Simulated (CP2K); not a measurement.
**ZnAlSiH2SeF (SMILES [F][Al]1[Zn][SiH2][Se]1): GFN2-xTB**

What is the energy difference between two shapes of ZnAlSiH2SeF at GFN2-xTB? 

The results are computed with CP2K 2026.2.

2 further runs of the same task are left out: 2 that didn't finish.

## (1) The structure to begin with

The species is ZnAlSiH2SeF (7 atoms), meant as a singlet with charge 0. As SMILES, `[F][Al]1[Zn][SiH2][Se]1`. The shape comes from GFN2-xTB, which is rough for such elements, and wasn't checked as a minimum.

Bond lengths: F1–Al2 1.657 Å, Al2–Zn3 2.497 Å, Zn3–Si4 2.579 Å, Al2–Se5 2.348 Å, Si4–Se5 2.359 Å, Si4–H6 1.472 Å, Si4–H7 1.472 Å. Some angles: F1–Al2–Zn3 144.3°, F1–Al2–Se5 125.8°, Zn3–Al2–Se5 89.9°, Al2–Zn3–Si4 86.8°, Zn3–Si4–Se5 87.7°, Al2–Se5–Si4 95.6°, Zn3–Si4–H6 126.8°, Zn3–Si4–H7 128.0°, Se5–Si4–H6 98.2°, Se5–Si4–H7 98.1°.

## (2) A single-point energy at GFN2-xTB

Input file qs.inp:

```
&GLOBAL
    PROJECT_NAME qs
    RUN_TYPE ENERGY
    PRINT_LEVEL MEDIUM
&END GLOBAL

&FORCE_EVAL
    METHOD QS
    &DFT
        CHARGE 0
        MULTIPLICITY 1
        # Quickstep
        &QS
            METHOD XTB
            EPS_DEFAULT 1.0E-10
            &XTB
                GFN_TYPE TBLITE
                &TBLITE
                    METHOD GFN2
                &END TBLITE
                CHECK_ATOMIC_CHARGES F
            &END XTB
        &END QS
        # cluster boundary conditions
        &POISSON
            PERIODIC NONE
            POISSON_SOLVER ANALYTIC
        &END POISSON
        &SCF
            SCF_GUESS ATOMIC
            EPS_SCF 1.0E-07
            MAX_SCF 150
            ADDED_MOS 4
            &DIAGONALIZATION
                ALGORITHM STANDARD
            &END DIAGONALIZATION
            &MIXING
                METHOD DIRECT_P_MIXING
                ALPHA 0.4
            &END MIXING
            &SMEAR ON
                METHOD FERMI_DIRAC
                ELECTRONIC_TEMPERATURE [K] 300
            &END SMEAR
        &END SCF
        &PRINT
            &MOMENTS
                PERIODIC F
                REFERENCE COM
                MAX_MOMENT 1
            &END MOMENTS
            &MO ON
                ENERGIES T
                OCCUPATION_NUMBERS T
                NDIGITS 6
                &EACH
                    QS_SCF 0
                &END EACH
                ADD_LAST NUMERIC
            &END MO
            &HIRSHFELD OFF
            &END HIRSHFELD
        &END PRINT
    &END DFT
    &SUBSYS
        # box in angstrom
        &CELL
            ABC [angstrom] 19.3 21.6 19.7
            PERIODIC NONE
        &END CELL
        &COORD
            F      0.457120    -3.078790     1.792470
            Al     0.492790    -1.690330     0.889520
            Zn     1.951650    -0.204170    -0.488410
            Si    -0.114650     1.310850    -0.781230
            Se    -1.317870    -0.239870     0.527980
            H     -0.432420     2.526230    -0.013300
            H     -1.036610     1.376080    -1.927030
        &END COORD
        &TOPOLOGY
            &CENTER_COORDINATES
            &END CENTER_COORDINATES
        &END TOPOLOGY
    &END SUBSYS
&END FORCE_EVAL
```

On the command line:

```
$ OMP_NUM_THREADS=1 cp2k.psmp -i qs.inp -o qs.out
```

Output:

```text
CP2K| version string:                                       CP2K version 2026.2
[...]
 GLOBAL| Method name                                                        CP2K
[...]
 GLOBAL| Run type                                                         ENERGY
[...]
                             - Atoms:                                          7
[...]
                             - Spherical basis functions:                     37
[...]
 Number of electrons:                                                         24
[...]
  *** SCF run converged in    27 steps ***
[...]
  Fermi energy:                                                -0.31537347794345
[...]
 TB_DIPOLE| Moment [Debye]          5.69443801       2.42672973      -3.25848009
 TB_DIPOLE| Derivative [a.u.]       0.00000000       0.00000000       0.00000000
[...]
 ENERGY| Total FORCE_EVAL ( QS ) energy [hartree]            -12.401246507970187
[...]
```

Run time: 0.22 s. Hardware: 1 thread of Arm Neoverse V2, shared host.

## (3) The distorted shape at the same level

Input file qs.inp:

```
&GLOBAL
  PROJECT qs
  RUN_TYPE ENERGY
  PRINT_LEVEL MEDIUM
&END

&FORCE_EVAL
  METHOD Quickstep
  &DFT
    ! Quickstep
    &QS
      METHOD XTB
      EPS_DEFAULT 1.0E-10
      &XTB
        GFN_TYPE TBLITE
        &TBLITE
          METHOD GFN2
        &END
        CHECK_ATOMIC_CHARGES F
      &END
    &END
    ! no periodic images
    &POISSON
      PERIODIC NONE
      POISSON_SOLVER ANALYTIC
    &END
    &SCF
      SCF_GUESS ATOMIC
      EPS_SCF 1.0E-07
      MAX_SCF 150
      ADDED_MOS 4
      &DIAGONALIZATION
        ALGORITHM STANDARD
      &END
      &MIXING
        METHOD DIRECT_P_MIXING
        ALPHA 0.4
      &END
      &SMEAR ON
        METHOD FERMI_DIRAC
        ELECTRONIC_TEMPERATURE [K] 300
      &END
    &END
    ! extra output
    &PRINT
      &MOMENTS
        PERIODIC F
        REFERENCE COM
        MAX_MOMENT 1
      &END
      &MO ON
        ENERGIES T
        OCCUPATION_NUMBERS T
        NDIGITS 6
        &EACH
          QS_SCF 0
        &END
        ADD_LAST NUMERIC
      &END
      &HIRSHFELD OFF
      &END
    &END
  &END
  ! structure
  &SUBSYS
    ! vacuum box
    &CELL
      ABC 19.3 21.7 19.7
      PERIODIC NONE
    &END
    &COORD
      F      0.466456    -3.117424     1.767587
      Al     0.480663    -1.677827     0.894162
      Zn     1.938342    -0.206315    -0.465434
      Si    -0.088743     1.292517    -0.758164
      Se    -1.317317    -0.227976     0.536429
      H     -0.445925     2.550920    -0.030778
      H     -1.022512     1.360895    -1.919327
    &END
    &TOPOLOGY
      &CENTER_COORDINATES
      &END
    &END
  &END
&END
```

On the command line:

```
$ OMP_NUM_THREADS=1 cp2k.psmp -i qs.inp > qs.out 2>&1
```

Output:

```text
CP2K| version string:                                       CP2K version 2026.2
[...]
 GLOBAL| Method name                                                        CP2K
[...]
 GLOBAL| Run type                                                         ENERGY
[...]
                             - Atoms:                                          7
[...]
                             - Spherical basis functions:                     37
[...]
 Number of electrons:                                                         24
[...]
  *** SCF run converged in    27 steps ***
[...]
  Fermi energy:                                                -0.31528922867538
[...]
 TB_DIPOLE| Moment [Debye]          5.62068940       2.50241019      -3.20149655
 TB_DIPOLE| Derivative [a.u.]       0.00000000       0.00000000       0.00000000
[...]
 ENERGY| Total FORCE_EVAL ( QS ) energy [hartree]            -12.400377753842344
[...]
```

Run time: 0.22 s. Hardware: 1 thread of Arm Neoverse V2, shared host.

## (4) Summary of results

At GFN2-xTB:

```
                                                  quantity         value
                                 first shape: total energy  -12.40125 Eh
    first shape: dipole moment (from atomic charges alone)        7.00 D
                                  first shape: HOMO energy      -9.59 eV
                                  first shape: LUMO energy      -7.69 eV
                                first shape: HOMO–LUMO gap       1.91 eV
                             distorted shape: total energy  -12.40038 Eh
distorted shape: dipole moment (from atomic charges alone)        6.94 D
                              distorted shape: HOMO energy      -9.64 eV
                              distorted shape: LUMO energy      -7.68 eV
                            distorted shape: HOMO–LUMO gap       1.96 eV
                    energy change with the atoms displaced      0.024 eV
```

What this shows: With the atoms displaced the energy rises by 0.02 eV (2.3 kJ/mol). The dipole (first shape) comes from point charges on the atoms alone, without atomic dipoles, so it is partial. The dipole (distorted shape) comes from point charges on the atoms alone, without atomic dipoles, so it is partial.
